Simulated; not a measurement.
# Te started in the widest void in zincblende CdTe, 65 atoms, charge −2

Aim: let the atoms about the defect relax, then find its formation energy and its levels in the gap by PBEsol and HSE06.

Program: an electronic-structure code, PAW, plane waves. These are calculated values, not measurements.

### Step 1. The starting cell

65 atoms (32 Cd, 33 Te); a = 12.979 Å, b = 12.979 Å, c = 12.979 Å, α = 90.00°, β = 90.00°, γ = 90.00°. All atoms were shaken off their sites by about 0.02 Å along each axis; atoms next to an added one may be pushed further to make room. Defect site 1: (0.375, 0.375, 0.375).

The runs, in order: (2) PBEsol relaxation at the single k point (¼, ¼, ¼), on 1 × NVIDIA GB200 with 8 threads of Arm Neoverse-V2; (3) HSE06 single point at the single k point (¼, ¼, ¼), on 1 × NVIDIA GB200 with 8 threads of Arm Neoverse-V2.

### Step 2. PBEsol relaxation in the fixed cell

Contents of in.yaml:

```yaml
crystal:
  lattice:
    - [12.978554, 0.000000, 0.000000]
    - [0.000000, 12.978554, 0.000000]
    - [0.000000, 0.000000, 12.978554]
  atoms:
    - { symbol: Cd, position: [0.002772, 0.000391, 0.001511] }
    - { symbol: Cd, position: [0.998183, 0.001210, 0.500717] }
    - { symbol: Cd, position: [0.997757, 0.497394, 0.000943] }
    - { symbol: Cd, position: [0.999861, 0.500110, 0.498710] }
    - { symbol: Cd, position: [0.499448, 0.998636, 0.000889] }
    - { symbol: Cd, position: [0.498066, 0.000446, 0.500799] }
    - { symbol: Cd, position: [0.498558, 0.499259, 0.998594] }
    - { symbol: Cd, position: [0.498779, 0.498444, 0.498496] }
    - { symbol: Cd, position: [0.252700, 0.249578, 0.999153] }
    - { symbol: Cd, position: [0.251772, 0.249467, 0.502094] }
    - { symbol: Cd, position: [0.250413, 0.751720, 0.000539] }
    - { symbol: Cd, position: [0.251777, 0.748280, 0.497608] }
    - { symbol: Cd, position: [0.753404, 0.247728, 0.002067] }
    - { symbol: Cd, position: [0.747152, 0.248145, 0.502062] }
    - { symbol: Cd, position: [0.751304, 0.747659, 0.999592] }
    - { symbol: Cd, position: [0.751901, 0.749809, 0.496246] }
    - { symbol: Cd, position: [0.251862, 0.001150, 0.249834] }
    - { symbol: Cd, position: [0.252103, 0.999745, 0.748999] }
    - { symbol: Cd, position: [0.251798, 0.502593, 0.252144] }
    - { symbol: Cd, position: [0.252981, 0.499052, 0.747340] }
    - { symbol: Cd, position: [0.748836, 0.002944, 0.247457] }
    - { symbol: Cd, position: [0.751584, 0.999930, 0.752796] }
    - { symbol: Cd, position: [0.750405, 0.499251, 0.248752] }
    - { symbol: Cd, position: [0.752121, 0.498593, 0.749950] }
    - { symbol: Cd, position: [0.000931, 0.250353, 0.252400] }
    - { symbol: Cd, position: [0.999520, 0.249752, 0.752561] }
    - { symbol: Cd, position: [0.000583, 0.747595, 0.248580] }
    - { symbol: Cd, position: [0.999927, 0.749418, 0.746478] }
    - { symbol: Cd, position: [0.500559, 0.250315, 0.248930] }
    - { symbol: Cd, position: [0.499960, 0.252063, 0.749986] }
    - { symbol: Cd, position: [0.500275, 0.748562, 0.249110] }
    - { symbol: Cd, position: [0.501287, 0.750477, 0.751843] }
    - { symbol: Te, position: [0.124726, 0.126384, 0.124665] }
    - { symbol: Te, position: [0.126072, 0.126855, 0.625769] }
    - { symbol: Te, position: [0.125071, 0.622679, 0.125304] }
    - { symbol: Te, position: [0.122448, 0.622819, 0.624849] }
    - { symbol: Te, position: [0.626007, 0.126857, 0.124954] }
    - { symbol: Te, position: [0.624095, 0.124214, 0.626111] }
    - { symbol: Te, position: [0.624775, 0.626022, 0.123642] }
    - { symbol: Te, position: [0.625004, 0.625439, 0.626862] }
    - { symbol: Te, position: [0.375855, 0.375772, 0.124914] }
    - { symbol: Te, position: [0.372632, 0.374621, 0.626645] }
    - { symbol: Te, position: [0.376748, 0.876085, 0.124987] }
    - { symbol: Te, position: [0.374279, 0.875658, 0.623803] }
    - { symbol: Te, position: [0.879408, 0.374395, 0.124802] }
    - { symbol: Te, position: [0.876092, 0.376426, 0.622590] }
    - { symbol: Te, position: [0.873424, 0.876785, 0.124706] }
    - { symbol: Te, position: [0.876286, 0.874948, 0.626791] }
    - { symbol: Te, position: [0.375264, 0.123567, 0.372733] }
    - { symbol: Te, position: [0.375740, 0.124360, 0.874480] }
    - { symbol: Te, position: [0.374824, 0.624526, 0.373581] }
    - { symbol: Te, position: [0.376621, 0.625625, 0.872790] }
    - { symbol: Te, position: [0.873687, 0.126108, 0.375310] }
    - { symbol: Te, position: [0.873701, 0.125785, 0.874326] }
    - { symbol: Te, position: [0.876276, 0.626509, 0.373801] }
    - { symbol: Te, position: [0.874141, 0.622247, 0.875153] }
    - { symbol: Te, position: [0.128310, 0.374947, 0.375943] }
    - { symbol: Te, position: [0.127091, 0.373729, 0.873408] }
    - { symbol: Te, position: [0.124547, 0.874540, 0.373056] }
    - { symbol: Te, position: [0.125439, 0.873549, 0.874936] }
    - { symbol: Te, position: [0.625260, 0.373699, 0.376126] }
    - { symbol: Te, position: [0.623943, 0.377971, 0.874637] }
    - { symbol: Te, position: [0.624828, 0.874384, 0.375148] }
    - { symbol: Te, position: [0.623538, 0.876837, 0.875849] }
    - { symbol: Te, position: [0.375475, 0.375579, 0.372721] }
  symmetry: { detect: false }
kpoints:
  mp_grid: { grid: [1, 1, 1], shift: [0.25, 0.25, 0.25] }
hamiltonian:
  xc: pbesol
total_charge: -2
scf:
  occupations: { method: fermi_dirac, width: 0.01 }
relax:
  f_tol: 0.03
  max_steps: 80
  escape_saddle: false
  adjacent_minimum: "off"
output:
  forces: true
  eigenvalues: true
  populations: true
  charged_corrections: { epsilon: 10.2 }
```

Started as:

```
$ dft run in.yaml --threads 8 --pin off --max-ram 118750MiB --runs-dir r --events-out ev --progress --plain --backend cuda --devices 0, --max-vram 170GiB
```

After this run come: HSE06 single point.

Q: Predict the outcome of this session. Wanted: for each run, formation energy; host gap; top filled to lowest empty.

The runs gave:

```
             level        time  formation energy (eV)  host gap (eV)  top filled to lowest empty (eV)
PBEsol, relaxation   7 s (GPU)                   5.30           0.63                             0.78
             HSE06  81 s (GPU)                   6.77           1.64                             1.48
```

| quantity | value |
| --- | --- |
| relaxation | 5 recorded steps, 1.68 eV gained |
| largest shift | 0.37 Å (Te57) |

Relaxation gains 1.68 eV, with shifts up to 0.37 Å (Te57). The formation energy at E_F = VBM goes from 5.30 eV (PBEsol) to 6.77 eV (HSE06), as the host gap goes from 0.63 to 1.64 eV. The reservoirs are the elements' reference phases; where the defect changes the composition, the value depends on that choice. HSE06 puts 3 localised levels over 0.1 eV inside the gap, at 0.81 (filled), 1.01 (filled), 1.01 (filled) eV, the tightest of them shared by about 8 atoms. Spin–orbit coupling is left out, which matters for the band edges of the heavier elements here. The host's edges were read at Γ, so band-like levels at this k point need not coincide with them. One k point and a cell of this size can leave errors of several tenths of an eV. The dielectric constant of 10.2 in the correction is an assumed value.
